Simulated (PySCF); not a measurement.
**[Ce(H2O)7]3+: forces at shaken geometries**

How stiff is [Ce(H2O)7]3+? Its atoms are displaced at random by several amounts. The species was built from a template and needn't be a known compound.

Method: BP86, Ce lcecp-1-SVP with ECP47, O def2-SVP, H def2-SVP; scalar-relativistic core potentials, no spin–orbit coupling; program: PySCF 2.14.0.

3 further runs of the same task are left out: 2 for a known fault of the program, 1 that didn't finish.

**1. The starting structure**

22 atoms, charge 3, spin multiplicity 1.

Bond lengths: Ce1–O2 2.522 Å, Ce1–O5 2.522 Å, Ce1–O8 2.568 Å, Ce1–O11 2.554 Å, Ce1–O14 2.563 Å, Ce1–O17 2.563 Å, Ce1–O20 2.554 Å, O2–H3 0.987 Å, O2–H4 0.987 Å, O5–H6 0.987 Å, O5–H7 0.987 Å, O8–H9 0.984 Å, O8–H10 0.984 Å, O11–H12 0.984 Å, O11–H13 0.984 Å, O14–H15 0.984 Å, O14–H16 0.984 Å, O17–H18 0.984 Å and more. Angles: O2–Ce1–O5 179.9°, O2–Ce1–O8 90.0°, O2–Ce1–O11 90.0°, O2–Ce1–O14 90.0°, O2–Ce1–O17 90.0°, O2–Ce1–O20 90.0°, O5–Ce1–O8 90.0°, O5–Ce1–O11 90.0°, O5–Ce1–O14 90.0°, O5–Ce1–O17 90.0°, O5–Ce1–O20 90.0°, O8–Ce1–O11 72.1°, O8–Ce1–O14 143.9°, O8–Ce1–O17 143.9°, O8–Ce1–O20 72.1°, O11–Ce1–O14 71.8°, O11–Ce1–O17 144.0°, O11–Ce1–O20 144.2° and more.

Geometry (Å):

| atom | x (Å) | y (Å) | z (Å) |
| --- | --- | --- | --- |
| Ce1 | 0.00006 | 0.00000 | 0.00000 |
| O2 | -0.00133 | 0.00000 | 2.52244 |
| H3 | 0.76952 | 0.00000 | 3.13891 |
| H4 | -0.77302 | 0.00000 | 3.13788 |
| O5 | -0.00133 | 0.00000 | -2.52244 |
| H6 | 0.76952 | 0.00000 | -3.13891 |
| H7 | -0.77302 | 0.00000 | -3.13788 |
| O8 | 2.56809 | 0.00000 | 0.00000 |
| H9 | 3.18242 | 0.00000 | 0.76914 |
| H10 | 3.18242 | 0.00000 | -0.76914 |
| O11 | 0.78569 | 2.42986 | 0.00000 |
| H12 | 0.95677 | 3.01462 | 0.77304 |
| H13 | 0.95677 | 3.01462 | -0.77304 |
| O14 | -2.06999 | 1.51070 | 0.00000 |
| H15 | -2.54548 | 1.89643 | 0.77074 |
| H16 | -2.54548 | 1.89643 | -0.77074 |
| O17 | -2.06999 | -1.51070 | 0.00000 |
| H18 | -2.54548 | -1.89643 | 0.77074 |
| H19 | -2.54548 | -1.89643 | -0.77074 |
| O20 | 0.78569 | -2.42986 | 0.00000 |
| H21 | 0.95677 | -3.01462 | 0.77304 |
| H22 | 0.95677 | -3.01462 | -0.77304 |

Formal oxidation states: Ce +3. Each metal's 1 4f electrons lie in its core potential, so multiplicities, spins and levels count the valence alone. An earlier session relaxed this geometry at BP86, Ce lcecp-1-SVP with ECP47, O def2-SVP, H def2-SVP (singlet, point group C2v). Its vibrations showed it to be a saddle point, relaxed within its symmetry.

Its energy there is -566.132276 Eh.

**2. Atoms moved at random, σ = 0.03 Å**

Contents of run.py (the lines that set the calculation):

```python
mol = gto.M(atom='''
Ce     0.01289    -0.03518     0.03146
O      0.00888    -0.02088     2.51923
H      0.78708     0.02333     3.09361
H     -0.82311     0.01203     3.10326
O     -0.00001     0.03620    -2.53784
H      0.78729     0.00900    -3.13871
H     -0.76005     0.01150    -3.06912
O      2.56198    -0.04109     0.02841
H      3.13849    -0.01168     0.77106
H      3.24978    -0.00560    -0.77514
O      0.74197     2.41923    -0.00217
H      0.98560     3.00789     0.76614
H      0.99138     3.04347    -0.77663
O     -2.09552     1.48563    -0.01324
H     -2.56359     1.86905     0.78132
H     -2.53502     1.94097    -0.79695
O     -2.10390    -1.47609     0.00207
H     -2.54338    -1.91579     0.82151
H     -2.54434    -1.94251    -0.74756
O      0.79188    -2.40898     0.01176
H      0.98913    -3.04517     0.73433
H      0.92240    -2.95533    -0.80680''',
    basis={'Ce': 'lcecp-1-SVP', 'O': 'def2-SVP', 'H': 'def2-SVP'},
    ecp={'Ce': 'lcecp-1-SVP'},
    charge=3, spin=0)
mf = dft.RKS(mol, xc='B88,P86')
mf.grids.atom_grid = (50, 194)  # f atoms: unpruned, at least (60, 302)
mf = mf.density_fit()  # fitting sets: Ce AutoAux, O def2-universal-JKFIT, H def2-universal-JKFIT
mf.conv_tol = 1e-08; mf.max_cycle = 55
mf.kernel(dm0)  # dm0: the density of the relaxed state
```

Command:

```bash
$ OMP_NUM_THREADS=4 python run.py
```

What it wrote:

```text
init E= -565.999269122243
  HOMO = -0.716136854097161  LUMO = -0.529639363891763  gap/eV = 5.07486
cycle= 1 E= -566.112644828653  delta_E= -0.113  |g|= 0.117  |ddm|= 0.347
  HOMO = -0.66927789560988  LUMO = -0.506006811007197  gap/eV = 4.44283
cycle= 2 E= -566.109228985691  delta_E= 0.00342  |g|= 0.183  |ddm|= 0.207
  HOMO = -0.686540037680364  LUMO = -0.508055440753472  gap/eV = 4.85681
cycle= 3 E= -566.115285111857  delta_E= -0.00606  |g|= 0.029  |ddm|= 0.128
  HOMO = -0.685483084442168  LUMO = -0.508620023531727  gap/eV = 4.81269
cycle= 4 E= -566.11543809068  delta_E= -0.000153  |g|= 0.00354  |ddm|= 0.0221
  HOMO = -0.685664813544903  LUMO = -0.508627742746387  gap/eV = 4.81742
cycle= 5 E= -566.115440034136  delta_E= -1.94e-06  |g|= 0.00197  |ddm|= 0.00352
  HOMO = -0.685747823743098  LUMO = -0.508643362665944  gap/eV = 4.81926
cycle= 6 E= -566.115440739151  delta_E= -7.05e-07  |g|= 0.000282  |ddm|= 0.00136
  HOMO = -0.685757578005504  LUMO = -0.508650107318817  gap/eV = 4.81934
cycle= 7 E= -566.115440756594  delta_E= -1.74e-08  |g|= 4.83e-05  |ddm|= 0.000299
  HOMO = -0.685758204317538  LUMO = -0.508650851936159  gap/eV = 4.81934
cycle= 8 E= -566.115440761574  delta_E= -4.98e-09  |g|= 2.41e-05  |ddm|= 5.58e-05
  HOMO = -0.685757904183435  LUMO = -0.508651078426684  gap/eV = 4.81932
Extra cycle  E= -566.115440756714  delta_E= 4.86e-09  |g|= 4.72e-05  |ddm|= 4.55e-05
converged SCF energy = -566.115440756714
```

Run time: 19 s. Hardware: 4 threads of Intel Xeon Platinum 8259CL at 2.50GHz (Skylake/Cascade Lake), shared host.

Read off: E = -566.115441 Eh (+0.458 eV from the relaxed state), HOMO -18.66 eV, LUMO -13.84 eV, Mulliken charge on Ce1 +1.10 e, largest force component 3.836 eV/Å. 

| atom | Fx | Fy | Fz (eV/Å) |
| --- | --- | --- | --- |
| Ce1 | -0.314 | 0.442 | -0.409 |
| O2 | -1.743 | 0.041 | -0.261 |
| H3 | 0.400 | 0.022 | 0.855 |
| H4 | 1.335 | -0.045 | -0.392 |
| O5 | 2.866 | -0.043 | 2.285 |
| H6 | -0.435 | 0.046 | -0.048 |
| H7 | -2.437 | -0.047 | -2.092 |
| O8 | 0.395 | 0.109 | -3.836 |
| H9 | 1.448 | 0.046 | 1.904 |
| H10 | -1.748 | -0.100 | 1.953 |
| O11 | 0.774 | 1.542 | -0.723 |
| H12 | -0.234 | -0.461 | -0.257 |
| H13 | -0.496 | -1.135 | 1.007 |
| O14 | -0.492 | 0.577 | -0.187 |
| H15 | 0.218 | -0.202 | -0.637 |
| H16 | 0.394 | -0.423 | 0.854 |
| O17 | -0.637 | -0.936 | 1.390 |
| H18 | 0.682 | 0.749 | -1.410 |
| H19 | 0.001 | 0.095 | 0.044 |
| O20 | 0.027 | -0.424 | -0.475 |
| H21 | 0.025 | -0.020 | 0.147 |
| H22 | -0.028 | 0.166 | 0.287 |

**3. Atoms moved at random, σ = 0.03 Å**

Contents of run.py (the lines that set the calculation):

```python
mol = gto.M(atom='''
Ce    -0.00570    -0.01713    -0.03654
O     -0.04313     0.03539     2.50276
H      0.83149    -0.00595     3.13970
H     -0.77779    -0.00727     3.12757
O      0.00349     0.00136    -2.52544
H      0.78957     0.01571    -3.13006
H     -0.74911    -0.01171    -3.13518
O      2.62082     0.06553     0.05471
H      3.15214     0.01589     0.75931
H      3.15953     0.02752    -0.75369
O      0.73355     2.41723     0.00036
H      0.93650     3.00601     0.76182
H      0.97370     2.95655    -0.75073
O     -2.07508     1.48432    -0.01938
H     -2.59584     1.89553     0.77422
H     -2.54229     1.89594    -0.79080
O     -2.01749    -1.54983    -0.02213
H     -2.48131    -1.87985     0.75260
H     -2.56574    -1.89013    -0.77402
O      0.77875    -2.42509     0.05343
H      0.91462    -3.00405     0.79403
H      0.95918    -3.02599    -0.78256''',
    basis={'Ce': 'lcecp-1-SVP', 'O': 'def2-SVP', 'H': 'def2-SVP'},
    ecp={'Ce': 'lcecp-1-SVP'},
    charge=3, spin=0)
mf = dft.RKS(mol, xc='B88,P86')
mf.grids.atom_grid = (50, 194)  # f atoms: unpruned, at least (60, 302)
mf = mf.density_fit()  # fitting sets: Ce AutoAux, O def2-universal-JKFIT, H def2-universal-JKFIT
mf.conv_tol = 1e-08; mf.max_cycle = 55
mf.kernel(dm0)  # dm0: the density of the relaxed state
```

Command:

```bash
$ OMP_NUM_THREADS=4 python run.py
```

What it wrote:

```text
init E= -566.098714079257
  HOMO = -0.687712081050368  LUMO = -0.515257419955501  gap/eV = 4.69273
cycle= 1 E= -566.101852209683  delta_E= -0.00314  |g|= 0.13  |ddm|= 0.341
  HOMO = -0.684439861125173  LUMO = -0.508667484862176  gap/eV = 4.78301
cycle= 2 E= -566.095961027247  delta_E= 0.00589  |g|= 0.225  |ddm|= 0.248
  HOMO = -0.691744385400131  LUMO = -0.509664989418072  gap/eV = 4.95463
cycle= 3 E= -566.105266131167  delta_E= -0.00931  |g|= 0.028  |ddm|= 0.155
  HOMO = -0.691341195165518  LUMO = -0.510112627011995  gap/eV = 4.93148
cycle= 4 E= -566.105400345837  delta_E= -0.000134  |g|= 0.00777  |ddm|= 0.0227
  HOMO = -0.691555923324712  LUMO = -0.51012845154139  gap/eV = 4.93689
cycle= 5 E= -566.105410897828  delta_E= -1.06e-05  |g|= 0.00184  |ddm|= 0.0058
  HOMO = -0.691556082177753  LUMO = -0.51011910089064  gap/eV = 4.93715
cycle= 6 E= -566.105411541817  delta_E= -6.44e-07  |g|= 0.000355  |ddm|= 0.00158
  HOMO = -0.691534435651547  LUMO = -0.510121330214572  gap/eV = 4.93650
cycle= 7 E= -566.105411565127  delta_E= -2.33e-08  |g|= 0.000154  |ddm|= 0.000367
  HOMO = -0.691543582200941  LUMO = -0.510122572178914  gap/eV = 4.93672
cycle= 8 E= -566.105411569431  delta_E= -4.3e-09  |g|= 2.38e-05  |ddm|= 0.000113
  HOMO = -0.69154146424829  LUMO = -0.510122481150427  gap/eV = 4.93666
Extra cycle  E= -566.105411569272  delta_E= 1.59e-10  |g|= 3.83e-05  |ddm|= 4.93e-05
converged SCF energy = -566.105411569272
```

It took 20 s on 4 threads of Intel Xeon Platinum 8259CL at 2.50GHz (Skylake/Cascade Lake), shared host.

Result: E = -566.105412 Eh (+0.731 eV from the relaxed state), HOMO -18.82 eV, LUMO -13.88 eV, Mulliken charge on Ce1 +1.10 e, largest force component 4.986 eV/Å. 

| atom | Fx | Fy | Fz (eV/Å) |
| --- | --- | --- | --- |
| Ce1 | 0.101 | 0.192 | 0.486 |
| O2 | 3.412 | -0.186 | 0.870 |
| H3 | -2.673 | 0.156 | -1.732 |
| H4 | -0.714 | -0.001 | 0.754 |
| O5 | 0.901 | -0.009 | 0.317 |
| H6 | -0.198 | 0.005 | 0.067 |
| H7 | -0.685 | -0.005 | -0.597 |
| O8 | -4.863 | 0.289 | -4.958 |
| H9 | 4.174 | -0.358 | 4.986 |
| H10 | 0.573 | -0.001 | -0.089 |
| O11 | -0.209 | -0.689 | 1.057 |
| H12 | -0.060 | -0.060 | 0.125 |
| H13 | 0.325 | 0.804 | -1.225 |
| O14 | -1.213 | 0.899 | 1.206 |
| H15 | 1.019 | -0.801 | -1.407 |
| H16 | 0.174 | -0.134 | 0.178 |
| O17 | 0.180 | 0.289 | -1.131 |
| H18 | -0.538 | -0.435 | 0.937 |
| H19 | 0.177 | 0.094 | 0.188 |
| O20 | 0.198 | -0.099 | -3.311 |
| H21 | 0.285 | -1.153 | 1.352 |
| H22 | -0.365 | 1.202 | 1.927 |

**4. Atoms moved at random, σ = 0.1 Å**

Contents of run.py (the lines that set the calculation):

```python
mol = gto.M(atom='''
Ce    -0.07824    -0.03240     0.08374
O     -0.06094     0.02818     2.59200
H      0.84278     0.14924     3.31007
H     -0.70733    -0.09482     3.14111
O     -0.01267     0.13507    -2.54084
H      0.74562     0.27873    -3.11917
H     -0.90746    -0.06918    -3.30045
O      2.60712    -0.01993    -0.01265
H      3.18653     0.09132     0.81902
H      3.15973     0.04244    -0.97994
O      0.94388     2.49696    -0.11728
H      1.01504     2.96715     0.99957
H      1.12397     2.95275    -0.91302
O     -2.24745     1.41528     0.00334
H     -2.64612     1.84761     0.60123
H     -2.50970     1.83179    -0.82237
O     -2.15009    -1.34472     0.02180
H     -2.58172    -1.92427     0.93498
H     -2.67475    -1.94609    -0.87483
O      0.98305    -2.68055    -0.00783
H      0.96500    -3.10788     0.89441
H      1.00360    -3.01670    -0.71290''',
    basis={'Ce': 'lcecp-1-SVP', 'O': 'def2-SVP', 'H': 'def2-SVP'},
    ecp={'Ce': 'lcecp-1-SVP'},
    charge=3, spin=0)
mf = dft.RKS(mol, xc='B88,P86')
mf.grids.atom_grid = (50, 194)  # f atoms: unpruned, at least (60, 302)
mf = mf.density_fit()  # fitting sets: Ce AutoAux, O def2-universal-JKFIT, H def2-universal-JKFIT
mf.conv_tol = 1e-08; mf.max_cycle = 55
mf.kernel(dm0)  # dm0: the density of the relaxed state
```

Command:

```bash
$ OMP_NUM_THREADS=4 python run.py
```

What it wrote:

```text
init E= -565.118212445447
  HOMO = -0.802695932517545  LUMO = -0.653665544239779  gap/eV = 4.05532
cycle= 1 E= -565.776269652021  delta_E= -0.658  |g|= 0.625  |ddm|= 1.11
  HOMO = -0.58405114524247  LUMO = -0.495466493367206  gap/eV = 2.41051
cycle= 2 E= -565.474403478091  delta_E= 0.302  |g|= 1.39  |ddm|= 1.34
  HOMO = -0.664341601234919  LUMO = -0.508233534459834  gap/eV = 4.24792
cycle= 3 E= -565.853929392604  delta_E= -0.38  |g|= 0.124  |ddm|= 0.945
  HOMO = -0.672366915749381  LUMO = -0.514689091562842  gap/eV = 4.29063
cycle= 4 E= -565.856190663221  delta_E= -0.00226  |g|= 0.0713  |ddm|= 0.131
  HOMO = -0.668341252420338  LUMO = -0.515597012191955  gap/eV = 4.15638
cycle= 5 E= -565.857118698659  delta_E= -0.000928  |g|= 0.0132  |ddm|= 0.0521
  HOMO = -0.66938100742085  LUMO = -0.515073027596009  gap/eV = 4.19893
cycle= 6 E= -565.857148707367  delta_E= -3e-05  |g|= 0.00608  |ddm|= 0.013
  HOMO = -0.669303156093387  LUMO = -0.515151704715825  gap/eV = 4.19467
cycle= 7 E= -565.857155423612  delta_E= -6.72e-06  |g|= 0.00134  |ddm|= 0.00455
  HOMO = -0.669355501475715  LUMO = -0.515238534457442  gap/eV = 4.19374
cycle= 8 E= -565.857155742711  delta_E= -3.19e-07  |g|= 0.000439  |ddm|= 0.00117
  HOMO = -0.669359933274198  LUMO = -0.515239598924819  gap/eV = 4.19383
cycle= 9 E= -565.857155779104  delta_E= -3.64e-08  |g|= 0.000197  |ddm|= 0.000383
  HOMO = -0.669356951339083  LUMO = -0.515233180576508  gap/eV = 4.19392
cycle= 10 E= -565.857155781049  delta_E= -1.94e-09  |g|= 2.47e-05  |ddm|= 0.000155
  HOMO = -0.669362153056034  LUMO = -0.515237202498087  gap/eV = 4.19395
Extra cycle  E= -565.857155780797  delta_E= 2.51e-10  |g|= 4.46e-05  |ddm|= 5.86e-05
converged SCF energy = -565.857155780797
```

It took 22 s on 4 threads of Intel Xeon Platinum 8259CL at 2.50GHz (Skylake/Cascade Lake), shared host.

Read off: E = -565.857156 Eh (+7.486 eV from the relaxed state), HOMO -18.21 eV, LUMO -14.02 eV, Mulliken charge on Ce1 +1.08 e, largest force component 18.913 eV/Å. 

| atom | Fx | Fy | Fz (eV/Å) |
| --- | --- | --- | --- |
| Ce1 | 1.111 | 0.385 | -0.921 |
| O2 | 10.657 | 1.752 | -3.427 |
| H3 | -3.477 | -0.468 | -2.703 |
| H4 | -7.167 | -1.296 | 6.112 |
| O5 | -4.530 | -1.123 | -1.578 |
| H6 | 0.657 | 0.147 | -0.817 |
| H7 | 3.818 | 0.883 | 2.923 |
| O8 | 1.007 | 0.239 | -2.073 |
| H9 | -0.152 | -0.151 | -1.913 |
| H10 | -1.315 | -0.188 | 4.062 |
| O11 | -1.356 | -2.033 | 7.214 |
| H12 | 0.073 | -0.878 | -5.592 |
| H13 | 0.787 | 2.448 | -1.422 |
| O14 | 6.122 | -5.906 | -7.328 |
| H15 | -5.437 | 5.745 | 8.271 |
| H16 | -0.354 | 0.441 | -0.939 |
| O17 | -3.522 | -5.053 | -0.025 |
| H18 | 1.478 | 2.148 | -3.617 |
| H19 | 2.016 | 2.374 | 3.692 |
| O20 | -1.447 | 11.032 | 18.913 |
| H21 | 0.296 | -0.662 | -1.894 |
| H22 | 0.734 | -9.835 | -16.936 |

**5. Results**

| σ (Å) | energy rise (eV) | harmonic estimate −½ F·u (eV) | largest force component (eV/Å) |
| --- | --- | --- | --- |
| 0.03 | 0.458 | 0.458 | 3.84 |
| 0.03 | 0.731 | 0.738 | 4.99 |
| 0.1 | 7.486 | 7.191 | 18.91 |

Every displacement raises the energy. For a harmonic well the rise equals −½ F·u; the two differ by at most 4 % here (a move with σ = 0.1 Å), from anharmonicity, the grid and the small forces left at the relaxed point. The bases are small and lack diffuse functions. Spin–orbit coupling is left out.
